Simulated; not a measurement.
# GeH2 (triplet): inputs that go wrong at angle H2–Ge1–H3 = 180.0°

1 input is run for GeH2 (triplet) as typed; the log has to tell whether the result can be used and what must change.

Program: an electronic-structure code, Gaussian basis. Level of theory: the settings change from run to run. These are calculated values, not measurements.

15 further runs of the same task are left out: 2 for a mislabelled method, 9 that didn't finish, 4 set aside as unsound or not needed.

## (1) The system

The geometry derives from a PBE0/def2-TZVP stationary point (not a proven minimum). One angle is set to the value named; bond lengths are kept. No spin-orbit coupling is included. 

3 atoms, charge 0, spin multiplicity 3.

Atoms are counted from 1 here; the program's logs count them from 0.

Bond lengths: Ge1–H2 1.541 Å, Ge1–H3 1.541 Å. Angles: H2–Ge1–H3 180.0°.

Coordinates:

| atom | x (Å) | y (Å) | z (Å) |
| --- | --- | --- | --- |
| Ge1 | 0.00000 | 0.00000 | 0.00000 |
| H2 | 0.00000 | 0.00000 | -1.54053 |
| H3 | 0.00000 | 0.00000 | 1.54053 |

## (2) Try 1

in.yaml

```yaml
crystal:
  periodic: [false, false, false]
  atoms:
    - {symbol: Ge, position_ang: [0.000000, 0.000000, 0.000000]}
    - {symbol: H, position_ang: [0.000000, 0.000000, -1.540535]}
    - {symbol: H, position_ang: [0.000000, 0.000000, 1.540535]}
basis:
  gaussian: {orbitals: cc-pVDZ}
magnetization: {spin_polarized: false, initial_magnetization: 2}
correlation: {method: mrci, electrons: all}
output: {forces: true}
```

Launch:

```bash
dft run in.yaml --threads 1 --pin off --events-out ev --progress --plain --max-ram 2393MiB
```

Output:

```text
Error: YAML parse error: error: line 10 column 23: unknown variant `mrci`, expected one of mp2, rpa, ccsd, ccsd_t, bccd, bccd_t, ccsdt, ccsdt_q, ccsdt_q_b, ccsdtq, fci, sc_nevpt2, fic_nevpt4_sd, fic_mrcisd_q, fic_mrcisd_q_relaxed
  --> <input>:10:23
   |
 8 |   gaussian: {orbitals: cc-pVDZ}
 9 | magnetization: {spin_polarized: false, initial_magnetization: 2}
10 | correlation: {method: mrci, electrons: all}
   |                       ^ unknown variant `mrci`, expected one of mp2, rpa, ccsd, ccsd_t, bccd, bccd_t, ccsdt, ccsdt_q, ccsdt_q_b, ccsdtq, fci, sc_nevpt2, fic_nevpt4_sd, fic_mrcisd_q, fic_mrcisd_q_relaxed
11 | output: {forces: true}
   |
```

Run time: 0.03 s. Hardware: 1 thread of Intel Xeon Platinum 8488C, shared host.

What is wrong: The run was refused. The method's name isn't one that the program knows. Fix: name one from the list in the message.

## (3) Summary

```csv
try,level,ended,cause,time
1,'mrci'/cc-pVDZ,refused,the method's name isn't one that the program knows,0.03 s
```

1 refused.
